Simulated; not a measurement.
**Molecular dynamics of HfMg$_{12}$Cl$_{4}$O$_{12}$**

The input (input.yaml):

```yaml
accuracy: low
crystal:
  lattice:
    - [5.976467, 0.0, 0.0]
    - [2.988233, 5.175772, 0.0]
    - [0.0, 0.0, 20.099706]
  atoms:
    - { symbol: Mg, position: [0.0, 0.0, 0.049752] }
    - { symbol: O, position: [0.3333333, 0.8333333, 0.1104464] }
    - { symbol: Mg, position: [0.0, 0.5, 0.049752] }
    - { symbol: O, position: [0.3333333, 0.3333333, 0.1104464] }
    - { symbol: Mg, position: [0.5, 0.0, 0.049752] }
    - { symbol: O, position: [0.8333333, 0.8333333, 0.1104464] }
    - { symbol: Mg, position: [0.5, 0.5, 0.049752] }
    - { symbol: O, position: [0.8333333, 0.3333333, 0.1104464] }
    - { symbol: Mg, position: [0.6660408, 0.66628888, 0.17768651] }
    - { symbol: O, position: [-0.00027333, 0.50281745, 0.2296512] }
    - { symbol: Mg, position: [0.66570631, 0.16916248, 0.17656599] }
    - { symbol: O, position: [-0.00337013, 0.00046459, 0.23027889] }
    - { symbol: Mg, position: [0.1671251, 0.66655755, 0.17740923] }
    - { symbol: O, position: [0.49858447, 0.49834009, 0.23133091] }
    - { symbol: Mg, position: [0.1642717, 0.16902254, 0.17787728] }
    - { symbol: O, position: [0.50077595, 0.00316985, 0.22997957] }
    - { symbol: Mg, position: [0.3382576, 0.32226893, 0.30181554] }
    - { symbol: O, position: [0.67158834, 0.16395766, 0.35500075] }
    - { symbol: Mg, position: [0.33546065, 0.84095233, 0.2988976] }
    - { symbol: O, position: [0.6675662, 0.67555389, 0.34353532] }
    - { symbol: Mg, position: [0.8297388, 0.33745482, 0.30159001] }
    - { symbol: O, position: [0.16221567, 0.16834598, 0.34592615] }
    - { symbol: Mg, position: [0.82756713, 0.83994946, 0.29675626] }
    - { symbol: O, position: [0.16705179, 0.6686744, 0.34353531] }
    - { symbol: Hf, position: [0.72578043, 0.14047195, 0.45164003] }
    - { symbol: Cl, position: [1.12948641, -0.27787308, 0.42683551] }
    - { symbol: Cl, position: [0.71973048, 0.51491787, 0.48411933] }
    - { symbol: Cl, position: [0.36379475, 0.16253113, 0.49855979] }
    - { symbol: Cl, position: [1.00397399, -0.11994909, 0.54443173] }
basis:
  ecutwfc: 420.0
kpoints:
  mp_grid: { grid: [2, 2, 1] }
hamiltonian:
  xc: pbesol
  pseudopotentials: { kind: paw, paw: { folder: soft_1 } }
scf:
  occupations: { method: fermi_dirac, width: 0.05 }
  lower_state_search: "off"
md:
  timestep: 1.5
  n_steps: 150
  ensemble: nvt_nose_hoover
  temperature: 300.0
  initial_velocities: maxwell_boltzmann
  seed: 199618
  nose_hoover: { tau: 50.0, chain_length: 1 }
  constraints: [{ sites: [0, 1, 2, 3, 4, 5, 6, 7] }]
```

Command:

```bash
$ dft run input.yaml --threads 2 --pin off --max-ram 5120MiB --backend cpu --events-out ev --progress --plain --runs-dir out
```

It starts from a relaxed structure.

Output, in part (step lines):

```
md step     0: t =     0.00 fs  T =   300.0 K  F+E_penalty+E_count = -49544.55856016 eV  E_kin = 0.814338 eV  conserved = -49543.74422217 eV  (28 SCF iters)
md step     1: t =     1.50 fs  T =   296.4 K  F+E_penalty+E_count = -49544.54877918 eV  E_kin = 0.804644 eV  conserved = -49543.74413721 eV  (14 SCF iters)
md step     2: t =     3.00 fs  T =   285.7 K  F+E_penalty+E_count = -49544.51947641 eV  E_kin = 0.775536 eV  conserved = -49543.74396527 eV  (14 SCF iters)
md step     3: t =     4.50 fs  T =   268.8 K  F+E_penalty+E_count = -49544.47326357 eV  E_kin = 0.729654 eV  conserved = -49543.74372435 eV  (14 SCF iters)
md step     4: t =     6.00 fs  T =   247.1 K  F+E_penalty+E_count = -49544.41388543 eV  E_kin = 0.670781 eV  conserved = -49543.74343449 eV  (14 SCF iters)
md step     5: t =     7.50 fs  T =   222.3 K  F+E_penalty+E_count = -49544.34588700 eV  E_kin = 0.603497 eV  conserved = -49543.74311845 eV  (6 SCF iters)
md step     6: t =     9.00 fs  T =   196.3 K  F+E_penalty+E_count = -49544.27424785 eV  E_kin = 0.532796 eV  conserved = -49543.74279933 eV  (5 SCF iters)
md step     7: t =    10.50 fs  T =   170.8 K  F+E_penalty+E_count = -49544.20400142 eV  E_kin = 0.463699 eV  conserved = -49543.74250037 eV  (3 SCF iters)
[... lines left out ...]
md step   150: t =   225.00 fs  T =   366.7 K  F+E_penalty+E_count = -49543.43370287 eV  E_kin = 0.995298 eV  conserved = -49543.74102142 eV  (16 SCF iters)
```

The steps, from the saved trajectory:

| time (fs) | T (K) | potential energy less start (eV) | conserved less start (meV/atom) |
| --- | --- | --- | --- |
| 0 | 300 | 0.000 | 0.00 |
| 7.5 | 222 | 0.213 | 0.04 |
| 15 | 114 | 0.513 | 0.08 |
| 22.5 | 125 | 0.496 | 0.06 |
| 30 | 199 | 0.322 | 0.03 |
| 37.5 | 209 | 0.340 | 0.04 |
| 45 | 169 | 0.500 | 0.06 |
| 52.5 | 149 | 0.601 | 0.06 |
| 60 | 168 | 0.608 | 0.06 |
| 67.5 | 191 | 0.623 | 0.06 |
| 75 | 215 | 0.653 | 0.07 |
| 82.5 | 248 | 0.679 | 0.07 |
| 90 | 246 | 0.818 | 0.08 |
| 97.5 | 233 | 0.984 | 0.12 |
| 105 | 321 | 0.896 | 0.11 |
| 112.5 | 471 | 0.711 | 0.07 |
| 120 | 501 | 0.878 | 0.11 |
| 127.5 | 438 | 1.248 | 0.16 |
| 135 | 465 | 1.331 | 0.16 |
| 142.5 | 548 | 1.250 | 0.12 |
| 150 | 532 | 1.400 | 0.16 |
| 157.5 | 506 | 1.522 | 0.17 |
| 165 | 503 | 1.534 | 0.14 |
| 172.5 | 437 | 1.683 | 0.17 |
| 180 | 408 | 1.709 | 0.17 |
| 187.5 | 431 | 1.575 | 0.15 |
| 195 | 432 | 1.473 | 0.14 |
| 202.5 | 404 | 1.434 | 0.15 |
| 210 | 405 | 1.301 | 0.11 |
| 217.5 | 366 | 1.267 | 0.13 |
| 225 | 367 | 1.125 | 0.11 |

All steps were run. The conserved energy stayed within 0.18 meV per atom of its start (net change 0.11 meV per atom), so the integration is sound. The mean temperature of the second half is 51 % above the set value. A run of 0.23 ps of so small a system gives no equilibrium averages. Limits of this set-up: coarse k mesh, thin slab, slab without dipole correction, no dispersion correction for a molecule that may bind weakly, PAW files made for another functional, low accuracy level.

Mean squared displacements from the first frame to the last: Mg 0.02 Å², O 0.04 Å², Hf 0.08 Å², Cl 0.31 Å².

Last frame:

```xyz
29
Lattice="5.9765 0.0000 0.0000 2.9882 5.1758 0.0000 0.0000 0.0000 20.0997" Properties=species:S:1:pos:R:3
Mg 0.000 0.000 1.000
O 4.482 4.313 2.220
Mg 1.494 2.588 1.000
O 2.988 1.725 2.220
Mg 2.988 0.000 1.000
O 7.471 4.313 2.220
Mg 4.482 2.588 1.000
O 5.976 1.725 2.220
Mg 6.009 3.496 3.579
O 1.578 2.562 4.736
Mg 4.501 0.878 3.552
O 0.044 -0.087 4.731
Mg 3.049 3.424 3.659
O 4.575 2.486 4.760
Mg 1.556 0.783 3.592
O 3.001 -0.031 4.746
Mg 3.104 1.561 6.169
O 4.646 0.780 7.248
Mg 4.658 4.159 6.191
O 6.297 3.503 6.992
Mg 6.070 1.620 6.157
O 1.697 0.672 7.122
Mg 7.610 4.285 6.068
O 3.182 3.323 7.095
Hf 4.993 0.732 9.224
Cl 6.160 -1.432 8.739
Cl 6.329 2.513 10.001
Cl 3.162 0.986 10.689
Cl 5.823 -0.584 11.218
```

The run took 14 min on 2 threads of Intel(R) Xeon(R) Platinum 8488C (Sapphire Rapids), with other jobs on the host, peak memory 1.6 GiB.
